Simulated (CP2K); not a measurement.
**C4H10Si (SMILES C=C[SiH](C)C): GFN2-xTB**

Aim: the vertical electron affinity of C4H10Si at GFN2-xTB, from 2 runs. The job is set up through an ASE script.

The calculation is run with CP2K 2026.2.

3 further runs of the same task are left out: 1 that didn't finish, 2 set aside as unsound or not needed.

**1. Starting point**

C4H10Si: 15 atoms, total charge 0, spin state singlet. As SMILES, `C=C[SiH](C)C`. Geometry: a rough force-field guess. This is one conformer, not always the lowest.

Bond lengths: C1–C2 1.305 Å, C2–Si3 1.826 Å, Si3–C4 1.910 Å, Si3–C5 1.847 Å, C1–H6 1.111 Å, C1–H7 1.081 Å, C2–H8 1.072 Å, Si3–H9 1.552 Å, C4–H10 1.102 Å, C4–H11 1.012 Å, C4–H12 1.104 Å, C5–H13 1.118 Å, C5–H14 1.074 Å, C5–H15 1.105 Å. Some angles: C1–C2–Si3 125.4°, C2–Si3–C4 113.3°, C2–Si3–C5 112.7°, C4–Si3–C5 110.0°, C1–C2–H8 122.4°, Si3–C2–H8 112.2°, C2–C1–H6 123.5°, C2–C1–H7 120.9°, C2–Si3–H9 106.8°, C4–Si3–H9 105.9°.

**2. Energy and gradient at GFN2-xTB**

molecule.xyz

```xyz
15

C     -1.986600    -1.083100     0.048900
C     -1.079900    -0.703000     0.907600
Si     0.470900     0.167900     0.493300
C      1.616800    -0.837200    -0.658300
C      0.177900     1.847900    -0.217100
H     -1.965000    -0.807800    -1.027000
H     -2.905300    -1.546900     0.381000
H     -1.154800    -0.919700     1.954700
H      1.254000     0.346500     1.821100
H      1.759900    -1.832200    -0.207100
H      2.488000    -0.353000    -0.834000
H      1.053100    -0.987900    -1.595300
H     -0.422800     1.814600    -1.159000
H      1.088000     2.396000    -0.376500
H     -0.416000     2.447200     0.497000
```

calc.py

```python
import numpy as np
from ase.io import read
from ase.calculators.cp2k import CP2K

atoms = read("molecule.xyz")
atoms.set_cell([15.4, 14.3, 13.6])
atoms.center()
inp = """
&FORCE_EVAL
 METHOD QUICKSTEP
 &DFT
  &QS
   METHOD XTB
   EPS_DEFAULT 1.0E-10
   &XTB
    GFN_TYPE TBLITE
    &TBLITE
     METHOD GFN2
    &END TBLITE
    CHECK_ATOMIC_CHARGES F
   &END XTB
  &END QS
  &POISSON
   PERIODIC NONE
   POISSON_SOLVER ANALYTIC
  &END POISSON
  &SCF
   SCF_GUESS ATOMIC
   EPS_SCF 1.0E-07
   MAX_SCF 150
   ADDED_MOS 4
   &DIAGONALIZATION
    ALGORITHM STANDARD
   &END DIAGONALIZATION
   &MIXING
    METHOD DIRECT_P_MIXING
    ALPHA 0.4
   &END MIXING
   &SMEAR ON
    METHOD FERMI_DIRAC
    ELECTRONIC_TEMPERATURE [K] 300
   &END SMEAR
  &END SCF
  &PRINT
   &MOMENTS
    PERIODIC F
    REFERENCE COM
    MAX_MOMENT 1
   &END MOMENTS
   &MO ON
    ENERGIES T
    OCCUPATION_NUMBERS T
    NDIGITS 6
    &EACH
     QS_SCF 0
    &END EACH
    ADD_LAST NUMERIC
   &END MO
   &HIRSHFELD OFF
   &END HIRSHFELD
  &END PRINT
 &END DFT
 &SUBSYS
 &END SUBSYS
&END FORCE_EVAL
"""
calc = CP2K(command="cp2k.psmp -s", label="job", inp=inp, basis_set=None, basis_set_file=None, potential_file=None, pseudo_potential=None, xc=None, cutoff=None, max_scf=None, charge=None, uks=False,
            force_eval_method=None, print_level="LOW", poisson_solver=None, stress_tensor=False)
atoms.calc = calc
print("E / eV:", round(atoms.get_potential_energy(), 6))
forces = atoms.get_forces()
print(np.array2string(forces, precision=5, suppress_small=True))
print("largest force / (eV/A): %.4f" % np.linalg.norm(forces, axis=1).max())
```

Launch:

```bash
$ OMP_NUM_THREADS=1 python calc.py
```

Standard output:

```text
E / eV: -416.819736
[[-1.32312  0.18468 -1.13762]
 [ 0.16903 -0.14703  0.51021]
 [ 2.36336 -0.08724  0.91767]
 [-3.33264 -1.6734   0.49649]
 [-1.4013   1.18747 -0.48277]
 [ 0.15294 -0.37517  0.91439]
 [-0.00503 -0.19896 -0.17537]
 [-0.45372 -0.31799  0.29406]
 [-0.47218 -0.08162 -0.71267]
 [ 0.23376  0.45409 -0.34932]
 [ 2.46963  1.10169 -0.53495]
 [ 0.50701 -0.0314   0.23134]
 [ 0.63018  0.09236  0.66406]
 [ 0.25223  0.10684 -0.27262]
 [ 0.20985 -0.21431 -0.36289]]
largest force / (eV/A): 3.7621
```

job.out:

```text
CP2K| version string:                                       CP2K version 2026.2
 CP2K| Input file name                                                   job.inp

[... 16 lines left out ...]
 *** WARNING in qs_kind_types.F:2330 :: Information provided in the input ***
[... 65 lines left out ...]
  Step     Update method      Time    Convergence         Total energy    Change
[... 24 lines left out ...]
  Repulsive potential energy:                                   0.27087388248028
[... 2 lines left out ...]
  Non-self consistent dispersion energy:                        0.00003436125026
[... 4 lines left out ...]
  Total energy:                                               -15.31784410154264
[... 3 lines left out ...]
 TB_DIPOLE| Ref. Point [Bohr]      14.91746483      12.84197242      12.82356319
[... 2 lines left out ...]
 TB_DIPOLE| Derivative [a.u.]       0.00000000       0.00000000       0.00000000
[... 39 lines left out ...]
 -------------------------------------------------------------------------------
```

Run time: 0.95 s. Hardware: 1 thread of Arm Neoverse V1, shared host.

**3. The doublet anion**

molecule.xyz is that of step 2.

job.py

```python
import numpy as np
from ase.io import read
from ase.calculators.cp2k import CP2K

atoms = read("molecule.xyz")
atoms.set_cell([15.4, 14.3, 13.6])
atoms.center()
cp2k_input = """
&FORCE_EVAL
 METHOD QS
 &DFT
  CHARGE -1
  MULTIPLICITY 2
  LSD T
  &QS
   METHOD XTB
   EPS_DEFAULT 1.0E-10
   &XTB
    GFN_TYPE TBLITE
    &TBLITE
     METHOD GFN2
    &END TBLITE
    CHECK_ATOMIC_CHARGES F
   &END XTB
  &END QS
  ! no periodic images
  &POISSON
   PERIODIC NONE
   POISSON_SOLVER ANALYTIC
  &END POISSON
  ! self-consistent field
  &SCF
   SCF_GUESS ATOMIC
   EPS_SCF 1.0E-07
   MAX_SCF 150
   ADDED_MOS 2
   &DIAGONALIZATION
    ALGORITHM STANDARD
   &END DIAGONALIZATION
   &MIXING
    METHOD DIRECT_P_MIXING
    ALPHA 0.4
   &END MIXING
   &SMEAR ON
    METHOD FERMI_DIRAC
    ELECTRONIC_TEMPERATURE [K] 300
   &END SMEAR
  &END SCF
  ! extra output
  &PRINT
   &MOMENTS
    PERIODIC F
    REFERENCE COM
    MAX_MOMENT 1
   &END MOMENTS
   &MO ON
    ENERGIES T
    OCCUPATION_NUMBERS T
    NDIGITS 6
    &EACH
     QS_SCF 0
    &END EACH
    ADD_LAST NUMERIC
   &END MO
   &HIRSHFELD OFF
   &END HIRSHFELD
  &END PRINT
 &END DFT
 ! structure
 &SUBSYS
 &END SUBSYS
&END FORCE_EVAL
"""
calculator = CP2K(command="cp2k.psmp -s", label="qs", inp=cp2k_input, basis_set=None, basis_set_file=None, potential_file=None, pseudo_potential=None, xc=None, cutoff=None, max_scf=None, charge=None, uks=False,
            force_eval_method=None, print_level="LOW", poisson_solver=None, stress_tensor=False)
atoms.calc = calculator
print("E / eV:", round(atoms.get_potential_energy(), 6))
forces = atoms.get_forces()
print(np.array2string(forces, precision=5, suppress_small=True))
print("largest force / (eV/A): %.4f" % np.linalg.norm(forces, axis=1).max())
```

Launch:

```bash
$ OMP_NUM_THREADS=1 python job.py
```

Standard output:

```text
E / eV: -419.787033
[[-4.07745 -1.58308 -3.91667]
 [ 4.72565  2.2371   2.95322]
 [-0.66854 -1.83995  2.45416]
 [-2.66656 -1.46683 -0.00723]
 [-1.0106   1.58437 -0.90264]
 [-0.00731 -0.19709  0.71701]
 [-0.34362 -0.1545  -0.15131]
 [-0.4539  -0.38405  0.44421]
 [-0.1409   0.04675 -0.5734 ]
 [ 0.21112  0.46703 -0.3143 ]
 [ 2.73368  1.03705 -0.74245]
 [ 0.48581 -0.02716  0.21189]
 [ 0.61423  0.1187   0.59909]
 [ 0.39102  0.40748 -0.43317]
 [ 0.20737 -0.24583 -0.3384 ]]
largest force / (eV/A): 6.0048
```

qs.out:

```text
CP2K| version string:                                       CP2K version 2026.2
 CP2K| Input file name                                                    qs.inp

[... 16 lines left out ...]
 *** WARNING in qs_kind_types.F:2330 :: Information provided in the input ***
[... 73 lines left out ...]
  Step     Update method      Time    Convergence         Total energy    Change
[... 27 lines left out ...]
  Repulsive potential energy:                                   0.27087388248028
[... 2 lines left out ...]
  Non-self consistent dispersion energy:                        0.00003436125026
[... 4 lines left out ...]
  Total energy:                                               -15.42689027905784
[... 3 lines left out ...]
 TB_DIPOLE| Ref. Point [Bohr]      14.91746483      12.84197242      12.82356319
[... 2 lines left out ...]
 TB_DIPOLE| Derivative [a.u.]       0.00000000       0.00000000       0.00000000
[... 49 lines left out ...]
 -------------------------------------------------------------------------------
```

Wall time 0.99 s (1 thread of Arm Neoverse V1, shared host).

**4. What came out**

At GFN2-xTB:

```
                                                  quantity         value
                             singlet C4H10Si: total energy  -15.31784 Eh
singlet C4H10Si: dipole moment (from atomic charges alone)        0.16 D
                              singlet C4H10Si: HOMO energy     -10.54 eV
                              singlet C4H10Si: LUMO energy      -6.14 eV
                            singlet C4H10Si: HOMO–LUMO gap       4.39 eV
                               doublet anion: total energy  -15.42689 Eh
         doublet anion: HOMO energy (highest over α and β)       0.13 eV
          doublet anion: LUMO energy (lowest over α and β)       0.52 eV
         vertical electron affinity (to the doublet anion)      2.967 eV
```

What this shows: At fixed nuclei the extra electron is bound by 2.97 eV (68 kcal/mol). A minimal valence basis can't be trusted even for the sign of an electron affinity. No empirical shift is applied, and without it xTB methods put this difference several eV too high. The dipole (singlet C4H10Si) comes from point charges on the atoms alone, without atomic dipoles, so it is partial. 
